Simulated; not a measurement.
# MoRh: one candidate of a structure search, part 2 of 2

Aim: relax a trial structure of MoRh and see where it ends.

DFT PBE, scalar-relativistic, plane waves, PAW.

**4. Spin check on a coarse mesh**

input.yaml reads:

```yaml
crystal:
  lattice:
    - [2.7712440203, 0.0, 0.0]
    - [-1.3856220101, 2.3999677217, 0.0]
    - [0.0, 0.0, 4.8521866726]
  atoms:
    - { symbol: Mo, position: [0.0, 0.0, 0.5], spin: 1.0 }
    - { symbol: Rh, position: [0.0, 0.0, 0.0], spin: 1.0 }
basis:
  ecutwfc: 420
kpoints:
  mp_grid: { grid: [6, 6, 4] }
hamiltonian:
  xc: pbe
scf:
  occupations: { method: gaussian, width: 0.1 }
  lower_state_search: "off"
output:
  forces: true
  stress: true
  eigenvalues: true
  populations: true
magnetization:
  spin_polarized: true
```

On the command line:

```
dft run input.yaml --threads 1 --pin off --max-ram 2560MiB --backend cpu --events-out ev --progress --plain --runs-dir out
```

Output, shortened:

```text
[...]
SCF converged after 19 iterations
Magnetization: -0.0000 μB (15.5000 up, 15.5000 down)
Absolute magnetization: 0.0000 μB (∫|ρ↑−ρ↓|, with the PAW one-centre terms)
Spin contamination: 0.0000 ħ² per cell (⟨S²⟩ above its minimum at these occupations)
Per-site moments (μB) at R_I (Å): [(-3.4366118758749925e-6, 1.0007635012237501), (-5.978473955070441e-7, 1.0007635012237501)]
Free energy (F): -11357.729798 eV
[...]
E sigma→0 (E₀):  -11357.723885 eV
Entropy (-TS):   -0.011825 eV (-5.912 meV/atom)
Fermi energy:    19.497127 eV
[...]
--- Forces (eV/Å), atoms counted from 1 ---
  atom   1  Mo     0.00000000    -0.00000000     0.00000000
  atom   2  Rh    -0.00000000     0.00000000     0.00000000
[...]
--- Stress (GPa, compression-positive) ---
       -0.001847       0.000000       0.000000
        0.000000      -0.001847       0.000000
        0.000000       0.000000       0.145334
  P = ⅓ Tr σ = 0.0472 GPa (0.472 kbar)
--- Band table (eV; the first three rows and the last of 42) ---
  k-point 0 ↑: bands = ["-58.9712", "-41.7992", "-27.2491", "-26.5088", "-26.5088", "-15.9404", "-15.1853", "-15.1853", "12.4073", "14.2164", "15.6830", "17.2256", "17.2256", "17.9172", "17.9172", "18.8000", "18.8000", "19.7264", "22.3502", "22.3502", "28.8326"]
[...]
--- Löwdin populations: 2 sites ---
  site symbol       q [e]    m [muB]
     0     Mo     13.9432    -0.0000
     1     Rh     16.9245    -0.0000
  spilling = 0.004268 (of n_electrons = 31.000000)
```

Wall time 6 s (1 thread of AMD EPYC (Zen 3), shared host); peak memory 0.32 GiB.

Per atom:

| atom | Löwdin electrons |
| --- | --- |
| Mo1 | 13.94 |
| Rh2 | 16.92 |

The same cell is solved with trial moments on Mo and Rh. The largest site moment that stays is 0.00 μB and the cell's total 0.00 μB. The workflow keeps spin only above 0.25 μB on a site, so the next run goes without spin.

**5. Full relaxation**

The end of the coarse run is made exact in the group found at a tolerance of 0.06 Å and reduced to its primitive cell.

input.yaml reads:

```yaml
crystal:
  lattice:
    - [2.7712440203, 0.0, 0.0]
    - [-1.3856220101, 2.3999677217, 0.0]
    - [0.0, 0.0, 4.8521866726]
  atoms:
    - { symbol: Mo, position: [0.0, 0.0, 0.5] }
    - { symbol: Rh, position: [0.0, 0.0, 0.0] }
basis:
  ecutwfc: 420
kpoints:
  mp_grid: { grid: [24, 24, 12] }
hamiltonian:
  xc: pbe
scf:
  occupations: { method: gaussian, width: 0.1 }
output:
  forces: true
  stress: true
  eigenvalues: true
  write_density: true
  write_potential: true
  elf: true
  volumetric_format: npy
relax:
  adjacent_minimum: "off"
  f_tol: 0.01
  max_steps: 80
  cell: { stress_tol: 0.05 }
```

On the command line:

```
dft run input.yaml --threads 1 --pin off --max-ram 2560MiB --backend cpu --events-out ev --progress --plain --runs-dir out
```

Output:

```text
Warning: RAYON_NUM_THREADS=1 ignored (pool sized by the plan → 1); use --threads N
[... 9 set-up lines as earlier in the session ...]
Crystal: 2 atoms, lattice volume = 32.271 Å³
Basis set: ecut = 420 eV, 653 PW (Γ), exchange–correlation on 40×40×72 points (8 copies of the dense FFT grid, shifted against one another)
Bands: 20, of which v1, the nominal top of the filled ones, is band 16 counted from 1 (15 counted from 0)
Symmetry: 24 space group operations
Space group: P6/mmm (ITA 191), of the structure as read, at distance tolerance 3.2e-5 Å
k-points: 427 of 6912
[... 8 set-up lines as earlier in the session ...]
SCF iter   1: F=—  HF=-11357.712684 eV  |F-HF|=—  |Δ(HF+E_count)|=         —  Δρ=1.15e-2  dr2=1.48e-2  ethr=1.77e-3  ⟨swp⟩=4.9  Hψ=35350  notcnv=0
preconditioner: auto → Kerker (q_TF=auto, 2.710 Å⁻¹)  [metal: Δε(μ)=0.003 eV  Ē_g=5.398 eV  σ=0.100 eV  W_gap=0.02  n_scr=10 (ndim 8)  ℏωp=25.3 eV  f_vac=0.000  D(μ)=2.12/eV (n_scr^D=22)]
SCF iter   2: F=—  HF=-11357.711539 eV  |F-HF|=—  |Δ(HF+E_count)|=   1.14e-3  Δρ=5.71e-3  dr2=5.06e-3  ethr=4.76e-5  ⟨swp⟩=1.9  Hψ=13374  notcnv=0
SCF iter   3: F=—  HF=-11357.710485 eV  |F-HF|=—  |Δ(HF+E_count)|=   1.05e-3  Δρ=8.86e-4  dr2=3.24e-4  ethr=1.63e-5  ⟨swp⟩=1.9  Hψ=12888  notcnv=0
SCF iter   4: F=—  HF=-11357.710442 eV  |F-HF|=—  |Δ(HF+E_count)|=   4.32e-5  Δρ=2.02e-4  dr2=1.88e-5  ethr=1.04e-6  ⟨swp⟩=1.2  Hψ=8774  notcnv=0
SCF iter   5: F=—  HF=-11357.710435 eV  |F-HF|=—  |Δ(HF+E_count)|=   6.91e-6  Δρ=5.71e-5  dr2=5.61e-7  ethr=6.05e-8  ⟨swp⟩=1.1  Hψ=8570  notcnv=0
SCF iter   6: F=-11357.710435 eV  HF=-11357.710435 eV  |F-HF|=8.30e-9  |Δ(HF+E_count)|=   5.03e-8  Δρ=1.43e-5  dr2=2.45e-8  ethr=3.23e-10  ⟨swp⟩=9.6  Hψ=56062  notcnv=0
SCF 1 converged in 6 iterations: F = -11357.710435 eV  dr2 = 2.45e-8
relax step   1: F+E_penalty+E_count = -11357.71043525 eV  Δ(F+E_penalty+E_count) = +0.000e0 eV  max|allowed force component| = 1.643e-32 eV/Å  Δτ_max = 0.0000 Å  P = -0.456 GPa  Ω = 32.271 Å³  (6 SCF iters, dr2 threshold 1.00e-7 eV, accepted)
Crystal: 2 atoms, lattice volume = 31.714 Å³
Basis set: ecut = 420 eV, 635 PW (Γ), exchange–correlation on 40×40×72 points (8 copies of the dense FFT grid, shifted against one another)
[... 2 set-up lines as earlier in the session ...]
iter 1 solved again at ethr=9.78e-5 eV; its pass at ethr=3.10e-3 eV (dr2=3.03e-2 eV) is discarded
SCF iter   1: F=—  HF=-11357.718439 eV  |F-HF|=—  |Δ(HF+E_count)|=         —  Δρ=7.71e-3  dr2=2.81e-2  ethr=9.78e-5  ⟨swp⟩=1.0  Hψ=46097  notcnv=0
preconditioner: auto → Kerker (q_TF=auto, 2.718 Å⁻¹)  [metal: Δε(μ)=0.009 eV  Ē_g=5.463 eV  σ=0.100 eV  W_gap=0.05  n_scr=10 (ndim 8)  ℏωp=25.5 eV  f_vac=0.000  D(μ)=2.20/eV (n_scr^D=22)]
SCF iter   2: F=—  HF=-11357.716735 eV  |F-HF|=—  |Δ(HF+E_count)|=   1.70e-3  Δρ=3.13e-3  dr2=6.55e-3  ethr=9.08e-5  ⟨swp⟩=1.0  Hψ=8540  notcnv=0
SCF iter   3: F=—  HF=-11357.716235 eV  |F-HF|=—  |Δ(HF+E_count)|=   5.00e-4  Δρ=6.02e-4  dr2=2.54e-4  ethr=2.11e-5  ⟨swp⟩=1.0  Hψ=8540  notcnv=0
SCF iter   4: F=—  HF=-11357.716201 eV  |F-HF|=—  |Δ(HF+E_count)|=   3.37e-5  Δρ=8.77e-5  dr2=3.56e-6  ethr=8.19e-7  ⟨swp⟩=1.0  Hψ=8558  notcnv=0
SCF iter   5: F=—  HF=-11357.716203 eV  |F-HF|=—  |Δ(HF+E_count)|=   2.14e-6  Δρ=3.55e-5  dr2=4.68e-7  ethr=1.15e-8  ⟨swp⟩=1.8  Hψ=10393  notcnv=0
SCF iter   6: F=-11357.716203 eV  HF=-11357.716203 eV  |F-HF|=6.42e-10  |Δ(HF+E_count)|=   2.37e-8  Δρ=7.12e-6  dr2=5.52e-9  ethr=6.45e-10  ⟨swp⟩=7.3  Hψ=47913  notcnv=0
SCF 2 converged in 6 iterations: F = -11357.716203 eV  dr2 = 5.52e-9
relax step   2: F+E_penalty+E_count = -11357.71620339 eV  Δ(F+E_penalty+E_count) = -5.768e-3 eV  max|allowed force component| = 3.133e-31 eV/Å  Δτ_max = 0.0000 Å  P = +2.607 GPa  Ω = 31.714 Å³  energy of the carried Pulay correction = +1.701e-4 eV  (6 SCF iters, dr2 threshold 2.00e-7 eV, accepted)
Crystal: 2 atoms, lattice volume = 32.339 Å³
Basis set: ecut = 420 eV, 647 PW (Γ), exchange–correlation on 40×40×72 points (8 copies of the dense FFT grid, shifted against one another)
iter 1 solved again at ethr=4.90e-5 eV; its pass at ethr=3.10e-3 eV (dr2=1.52e-2 eV) is discarded
SCF iter   1: F=—  HF=-11357.718502 eV  |F-HF|=—  |Δ(HF+E_count)|=         —  Δρ=4.29e-3  dr2=1.60e-2  ethr=4.90e-5  ⟨swp⟩=1.0  Hψ=44135  notcnv=0
preconditioner: auto → Kerker (q_TF=auto, 2.709 Å⁻¹)  [metal: Δε(μ)=0.004 eV  Ē_g=5.360 eV  σ=0.100 eV  W_gap=0.02  n_scr=10 (ndim 8)  ℏωp=25.3 eV  f_vac=0.000  D(μ)=2.26/eV (n_scr^D=22)]
SCF iter   2: F=—  HF=-11357.717743 eV  |F-HF|=—  |Δ(HF+E_count)|=   7.59e-4  Δρ=2.05e-3  dr2=4.24e-3  ethr=4.90e-5  ⟨swp⟩=1.0  Hψ=8540  notcnv=0
SCF iter   3: F=—  HF=-11357.717460 eV  |F-HF|=—  |Δ(HF+E_count)|=   2.83e-4  Δρ=2.87e-4  dr2=9.20e-5  ethr=1.37e-5  ⟨swp⟩=1.0  Hψ=8540  notcnv=0
SCF iter   4: F=—  HF=-11357.717454 eV  |F-HF|=—  |Δ(HF+E_count)|=   6.33e-6  Δρ=6.34e-5  dr2=2.26e-6  ethr=2.97e-7  ⟨swp⟩=1.2  Hψ=8638  notcnv=0
iter 5 did not close the SCF: its close was put off for the readings that it lacked (scf_convergence_deferred on its scf_iter line)
SCF iter   5: F=-11357.717454 eV  HF=-11357.717454 eV  |F-HF|=2.74e-8  |Δ(HF+E_count)|=   3.63e-8  Δρ=1.35e-5  dr2=4.89e-8  ethr=7.28e-9  ⟨swp⟩=2.5  Hψ=13588  notcnv=0
SCF iter   6: F=-11357.717454 eV  HF=-11357.717454 eV  |F-HF|=1.80e-9  |Δ(HF+E_count)|=  5.91e-10  Δρ=3.43e-6  dr2=3.32e-9  ethr=1.58e-10  ⟨swp⟩=5.9  Hψ=45947  notcnv=0
SCF 3 converged in 6 iterations: F = -11357.717454 eV  dr2 = 3.32e-9
relax step   3: F+E_penalty+E_count = -11357.71745367 eV  Δ(F+E_penalty+E_count) = -1.250e-3 eV  max|allowed force component| = 3.287e-32 eV/Å  Δτ_max = 0.0000 Å  P = -1.599 GPa  Ω = 32.339 Å³  energy of the carried Pulay correction = -1.226e-4 eV  (6 SCF iters, dr2 threshold 2.00e-7 eV, accepted)
Crystal: 2 atoms, lattice volume = 32.108 Å³
iter 1 solved again at ethr=5.08e-6 eV; its pass at ethr=3.10e-3 eV (dr2=1.57e-3 eV) is discarded
SCF iter   1: F=—  HF=-11357.719324 eV  |F-HF|=—  |Δ(HF+E_count)|=         —  Δρ=1.61e-3  dr2=1.56e-3  ethr=5.08e-6  ⟨swp⟩=2.1  Hψ=43621  notcnv=0
preconditioner: auto → Kerker (q_TF=auto, 2.712 Å⁻¹)  [metal: Δε(μ)=0.001 eV  Ē_g=5.395 eV  σ=0.100 eV  W_gap=0.01  n_scr=10 (ndim 8)  ℏωp=25.4 eV  f_vac=0.000  D(μ)=2.17/eV (n_scr^D=22)]
SCF iter   2: F=—  HF=-11357.719242 eV  |F-HF|=—  |Δ(HF+E_count)|=   8.19e-5  Δρ=7.89e-4  dr2=4.16e-4  ethr=5.04e-6  ⟨swp⟩=1.0  Hψ=8540  notcnv=0
SCF iter   3: F=—  HF=-11357.719210 eV  |F-HF|=—  |Δ(HF+E_count)|=   3.21e-5  Δρ=9.85e-5  dr2=1.09e-5  ethr=1.34e-6  ⟨swp⟩=1.0  Hψ=8540  notcnv=0
SCF iter   4: F=—  HF=-11357.719209 eV  |F-HF|=—  |Δ(HF+E_count)|=   4.73e-7  Δρ=2.57e-5  dr2=4.04e-7  ethr=3.53e-8  ⟨swp⟩=1.0  Hψ=8543  notcnv=0
iter 5 did not close the SCF: its close was put off for the readings that it lacked (scf_convergence_deferred on its scf_iter line)
SCF iter   5: F=-11357.719209 eV  HF=-11357.719209 eV  |F-HF|=7.55e-9  |Δ(HF+E_count)|=   7.95e-8  Δρ=7.77e-6  dr2=1.58e-8  ethr=1.30e-9  ⟨swp⟩=2.1  Hψ=12640  notcnv=0
SCF iter   6: F=-11357.719209 eV  HF=-11357.719209 eV  |F-HF|=1.14e-9  |Δ(HF+E_count)|=   3.36e-9  Δρ=1.91e-6  dr2=1.49e-9  ethr=5.10e-11  ⟨swp⟩=5.0  Hψ=47347  notcnv=0
SCF 4 converged in 6 iterations: F = -11357.719209 eV  dr2 = 1.49e-9
relax step   4: F+E_penalty+E_count = -11357.71920911 eV  Δ(F+E_penalty+E_count) = -1.755e-3 eV  max|allowed force component| = 8.217e-32 eV/Å  Δτ_max = 0.0000 Å  P = -0.025 GPa  Ω = 32.108 Å³  energy of the carried Pulay correction = -2.971e-6 eV  (6 SCF iters, dr2 threshold 2.00e-7 eV, accepted)
Crystal: 2 atoms, lattice volume = 32.106 Å³
iter 1 solved again at ethr=2.72e-9 eV; its pass at ethr=3.10e-3 eV (dr2=8.42e-7 eV) is discarded
SCF iter   1: F=—  HF=-11357.719213 eV  |F-HF|=—  |Δ(HF+E_count)|=         —  Δρ=7.57e-5  dr2=3.89e-7  ethr=2.72e-9  ⟨swp⟩=2.0  Hψ=42442  notcnv=0
preconditioner: auto → Kerker (q_TF=auto, 2.712 Å⁻¹)  [metal: Δε(μ)=0.006 eV  Ē_g=5.401 eV  σ=0.100 eV  W_gap=0.04  n_scr=10 (ndim 8)  ℏωp=25.4 eV  f_vac=0.000  D(μ)=2.17/eV (n_scr^D=22)]
SCF iter   2: F=—  HF=-11357.719214 eV  |F-HF|=—  |Δ(HF+E_count)|=   1.21e-6  Δρ=3.22e-5  dr2=7.71e-8  ethr=1.25e-9  ⟨swp⟩=1.0  Hψ=8540  notcnv=0
iter 3 did not close the SCF: its close was put off for the readings that it lacked (scf_convergence_deferred on its scf_iter line)
SCF iter   3: F=-11357.719214 eV  HF=-11357.719214 eV  |F-HF|=7.35e-10  |Δ(HF+E_count)|=   2.04e-8  Δρ=4.03e-6  dr2=3.07e-9  ethr=2.49e-10  ⟨swp⟩=1.6  Hψ=12240  notcnv=0
iter 4 did not close the SCF: its close was put off for the readings that it lacked (scf_convergence_deferred on its scf_iter line)
SCF iter   4: F=-11357.719214 eV  HF=-11357.719214 eV  |F-HF|=3.46e-11  |Δ(HF+E_count)|=  1.40e-10  Δρ=7.13e-7  dr2=1.07e-10  ethr=9.89e-12  ⟨swp⟩=2.4  Hψ=14811  notcnv=0
iter 5 did not close the SCF: its close was put off for the readings that it lacked (scf_convergence_deferred on its scf_iter line)
SCF iter   5: F=-11357.719214 eV  HF=-11357.719214 eV  |F-HF|=3.64e-12  |Δ(HF+E_count)|=  1.09e-11  Δρ=2.27e-7  dr2=1.31e-11  ethr=1.00e-12  ⟨swp⟩=1.1  Hψ=8805  notcnv=0
SCF iter   6: F=-11357.719214 eV  HF=-11357.719214 eV  |F-HF|=3.64e-12  |Δ(HF+E_count)|=  1.82e-12  Δρ=3.84e-8  dr2=3.14e-13  ethr=1.00e-12  ⟨swp⟩=4.0  Hψ=34194  notcnv=0
SCF 5 converged in 6 iterations: F = -11357.719214 eV  dr2 = 3.14e-13
relax step   5: F+E_penalty+E_count = -11357.71921393 eV  Δ(F+E_penalty+E_count) = -4.816e-6 eV  max|allowed force component| = 3.492e-32 eV/Å  Δτ_max = 0.0000 Å  P = +0.000 GPa  Ω = 32.106 Å³  energy of the carried Pulay correction = -5.691e-7 eV  (6 SCF iters, accepted)
Initial wavefunctions: pseudopotential atomic-orbital guess (no wavefunctions were taken with the density)
iter 1 solved again at ethr=9.99e-8 eV; its pass at ethr=3.10e-3 eV (dr2=3.10e-5 eV) is discarded
SCF iter   1: F=—  HF=-11357.719205 eV  |F-HF|=—  |Δ(HF+E_count)|=         —  Δρ=4.02e-5  dr2=8.08e-8  ethr=9.99e-8  ⟨swp⟩=3.0  Hψ=57031  notcnv=0
preconditioner: auto → Kerker (q_TF=auto, 2.712 Å⁻¹)  [metal: Δε(μ)=0.006 eV  Ē_g=5.401 eV  σ=0.100 eV  W_gap=0.03  n_scr=10 (ndim 8)  ℏωp=25.4 eV  f_vac=0.000  D(μ)=2.17/eV (n_scr^D=22)]
SCF iter   2: F=—  HF=-11357.719207 eV  |F-HF|=—  |Δ(HF+E_count)|=   2.24e-6  Δρ=1.90e-5  dr2=1.65e-8  ethr=2.61e-10  ⟨swp⟩=2.4  Hψ=14816  notcnv=0
SCF iter   3: F=—  HF=-11357.719207 eV  |F-HF|=—  |Δ(HF+E_count)|=   1.57e-8  Δρ=3.18e-6  dr2=1.38e-9  ethr=5.33e-11  ⟨swp⟩=3.0  Hψ=15822  notcnv=0
SCF iter   4: F=—  HF=-11357.719207 eV  |F-HF|=—  |Δ(HF+E_count)|=  5.44e-10  Δρ=6.51e-7  dr2=8.39e-11  ethr=4.44e-12  ⟨swp⟩=2.1  Hψ=11655  notcnv=0
iter 5 did not close the SCF: its close was put off for the readings that it lacked (scf_convergence_deferred on its scf_iter line)
SCF iter   5: F=-11357.719207 eV  HF=-11357.719207 eV  |F-HF|=0.00e0  |Δ(HF+E_count)|=  7.28e-12  Δρ=1.49e-7  dr2=2.85e-12  ethr=1.00e-12  ⟨swp⟩=1.0  Hψ=8540  notcnv=0
SCF iter   6: F=-11357.719207 eV  HF=-11357.719207 eV  |F-HF|=1.82e-12  |Δ(HF+E_count)|=  3.64e-12  Δρ=2.36e-8  dr2=8.59e-14  ethr=1.00e-12  ⟨swp⟩=3.2  Hψ=32328  notcnv=0
SCF 6 converged in 6 iterations: F = -11357.719207 eV  dr2 = 8.59e-14
relax step   6: F+E_penalty+E_count = -11357.71920731 eV  Δ(F+E_penalty+E_count) = +6.622e-6 eV  max|allowed force component| = 6.882e-32 eV/Å  Δτ_max = 0.0000 Å  P = -0.002 GPa  Ω = 32.106 Å³  stress off target by 9.58e-3 GPa  SCF on the basis re-selected at this cell (its energy is not comparable with the rows above)  (6 SCF iters)
basis re-selected at this cell: Δ(F+E_penalty+E_count) = +6.622e-6 eV, ΔP = -0.002 GPa vs the last step (what re-selecting the basis moved, of the pressure what is left beyond the Pulay correction that the steps carried, after the strain that the cell walked since its last selection, with what the two solves' SCF thresholds leave and, on support functions, any second-order correction that the steps lacked; it is no measure of the basis error at this ecutwfc). This SCF's stress stands 9.58e-3 GPa from its target on what of the cell is left free (relax.cell.stress_tol is 5.00e-2 GPa) and its largest allowed force component is 6.88e-32 eV/Å (relax.f_tol is 1.00e-2 eV/Å): within both
SCF converged after 6 iterations
Free energy (F): -11357.719207 eV
Harris-Foulkes:  -11357.719207 eV  (|F-HF|=1.82e-12)
Internal energy: -11357.708374 eV  (E = F + TS)
E sigma→0 (E₀):  -11357.713791 eV
Entropy (-TS):   -0.010833 eV (-5.416 meV/atom)
Fermi energy:    19.644204 eV
--- Per-component energies (eV) ---
  E_band       = -204.955530
  E_kinetic    = 1015.240336
  E_local      = -2696.358908  (includes V_loc(G=0)·N_el)
  E_nonlocal   = 500.860472
  E_hartree    = 949.381518
  E_xc         = -404.385159
  E_vxc        = -506.215046  (∫ρ·V_xc dr)
  E_paw        = -6789.591878  (= ΣΔE_a)
  E_vpaw       = -417.246335  (= ΣTr[D̂ρ^β])
  E_aug_tail   = 0.000914  (compensation charges beyond the density's cutoff)
  E_ewald      = -3932.855669
  E_smearing   = -0.010833  (= −TS)
  E_closure    = -0.000000  (closes the sum)
  Σ components = -11357.719207   (vs F -11357.719207, Δ=0.00e0)
--- Forces (eV/Å), atoms counted from 1 ---
  atom   1  Mo     0.00000000    -0.00000000     0.00000000
  atom   2  Rh     0.00000000     0.00000000     0.00000000
  max |Σ_I F_I| component: 2.03e-31 eV/Å
--- Stress (GPa, compression-positive) ---
        0.001536      -0.000000       0.000000
       -0.000000       0.001536       0.000000
        0.000000       0.000000      -0.009576
  P = ⅓ Tr σ = -0.0022 GPa (-0.022 kbar)
--- Band table (eV; the first three rows and the last of 427) ---
  k-point 0: bands = ["-59.0111", "-41.5804", "-27.1995", "-26.5649", "-26.5649", "-15.8342", "-14.8641", "-14.8641", "12.4877", "14.3047", "15.7051", "17.1878", "17.1878", "18.0984", "18.0984", "19.0649", "19.0649", "19.6705", "22.4817", "22.4817"]
  k-point 1: bands = ["-59.0110", "-41.5807", "-27.1972", "-26.5649", "-26.5649", "-15.8404", "-14.8641", "-14.8641", "12.5465", "14.3683", "15.6383", "17.1926", "17.1926", "18.1291", "18.1291", "19.0575", "19.0575", "19.5935", "22.4218", "22.4218"]
  k-point 2: bands = ["-59.0110", "-41.5814", "-27.1906", "-26.5648", "-26.5648", "-15.8572", "-14.8644", "-14.8644", "12.7140", "14.5583", "15.4551", "17.2061", "17.2061", "18.2169", "18.2169", "19.0371", "19.0371", "19.3498", "22.2556", "22.2556"]
  k-point 426: bands = ["-58.9481", "-41.3531", "-27.0961", "-26.8756", "-26.8756", "-15.7561", "-15.7561", "-15.7020", "16.0752", "16.0752", "16.2311", "16.2311", "17.6627", "18.6708", "18.6708", "18.9909", "18.9909", "19.6302", "27.0710", "28.4350"]
--- Relaxed structure (5 steps of the walk, 5 accepted, 1 SCFs on fresh bases) ---
  F+E_penalty+E_count = -11357.71920731 eV   max|allowed force component| = 6.882e-32 eV/Å   (the final SCF, on the basis selected at the relaxed cell)
  cell:  # Å, volume = 32.1056 Å³
    - [2.7494153643192893, -2.864018954590509e-11, 0.0]
    - [-1.3747076821348418, 2.381063551070072, 0.0]
    - [0.0, 0.0, 4.904216033450378]
  atoms:
    - { symbol: Mo, position: [5.7014529988342116e-37, 2.6122448020250546e-38, 0.5000000000000001] }
    - { symbol: Rh, position: [-5.7014529988342116e-37, -2.6122448020250546e-38, 0.0] }
```

Run time: 2.1 min. Hardware: 1 thread of AMD EPYC (Zen 3), shared host; peak memory 0.55 GiB.

The steps of the relaxation:

```
step  E - E(step 1) (eV/cell)  largest force component (eV/Å)  pressure (GPa)  volume (Å³)
   1                   0.0000                          0.0000           -0.46        32.27
   2                  -0.0058                          0.0000            2.61        31.71
   3                  -0.0070                          0.0000           -1.60        32.34
   4                  -0.0088                          0.0000           -0.03        32.11
   5                  -0.0088                          0.0000            0.00        32.11
   6                  -0.0088                          0.0000            0.00        32.11
```

Step 1 is the start. Step 6 repeats the geometry before it on a plane-wave basis chosen anew for that cell, so its energy need not be comparable with the rows above.

|  | before | after | change |
| --- | --- | --- | --- |
| a (Å) | 2.771 | 2.749 | -0.8 % |
| b (Å) | 2.771 | 2.749 | -0.8 % |
| c (Å) | 4.852 | 4.904 | +1.1 % |
| volume (Å³/atom) | 16.14 | 16.05 | -0.5 % |
| shortest distance (Å) | 2.426 | 2.452 | +1.1 % |
| space group (0.01 Å) | P6/mmm | P6/mmm | same |

The run keeps the 24 symmetry operations of the start, so it could not have lowered the symmetry.

Density in a lattice plane of the grid's cell (edges 2.75 and 4.90 Å, at 0.000 of the third edge), which holds Mo and Rh.

Ten even steps from ' ' (0.16 e/Å³) to '@' (15.14 e/Å³):
```
%%##++::..          ..::++##
====::..              ..::==
......                  ....
                            
                            
                            
....                      ..
----::..              ..::--
====--::              ::--==
====--::..          ..::--==
====--::              ::--==
----::..              ..::--
....                      ..
                            
                            
                            
......                  ....
====::..              ..::==
%%##++::..          ..::++##
@@%%**--..          ..--**%%
```
Columns run along the first of these edges and rows up along the second, over one cell in 14 and 20 even steps from the bottom left corner. Atoms in the plane (fractional): Mo at (0.00, 0.50), Rh at (1.00, 0.00).

ELF in the same plane.

Values, 12 rows by 6 columns:
```
0.74 0.64 0.28 0.24 0.28 0.64
0.46 0.35 0.23 0.23 0.23 0.35
0.27 0.27 0.26 0.27 0.26 0.27
0.59 0.35 0.17 0.27 0.17 0.35
0.70 0.67 0.28 0.31 0.28 0.67
0.30 0.71 0.44 0.34 0.44 0.71
0.70 0.67 0.28 0.31 0.28 0.67
0.59 0.35 0.17 0.27 0.17 0.35
0.27 0.27 0.26 0.27 0.26 0.27
0.46 0.35 0.23 0.23 0.23 0.35
0.74 0.64 0.28 0.24 0.28 0.64
0.78 0.73 0.35 0.26 0.35 0.73
```
Columns run along the first of these edges and rows up along the second, over one cell in 6 and 12 even steps from the bottom left corner. Atoms in the plane (fractional): Mo at (0.00, 0.50), Rh at (1.00, 0.00).

Both are smooth fields of the valence electrons: close to the nuclei they are not physical.

**6. What came out**

This closing draws on all 2 parts. Changes of volume or cell count from the first structure of part 1.

| quantity | value |
| --- | --- |
| symmetry at the end (tolerance 0.05 Å) | space group P6/mmm (No. 191) |
| conventional cell | a = 2.749 Å, b = 2.749 Å, c = 4.904 Å, α = 90.00°, β = 90.00°, γ = 120.00° |
| volume | 16.05 Å³/atom |
| energy over the elements | +0.60 eV/atom |
| gap on the mesh | none (metal) |

What this shows: The symmetry goes from space group P6mm (No. 183) to space group P6/mmm (No. 191), and the volume per atom shrinks by 12.1 % from the first guess. With a positive formation energy it can't be a ground state. No finished test with a distortion of lower symmetry is shown, so the end may be a saddle point. Where forces pass 15 eV/Å atoms stand far too close, the PAW spheres overlap strongly and those numbers are rough. Other magnetic orders were not searched.
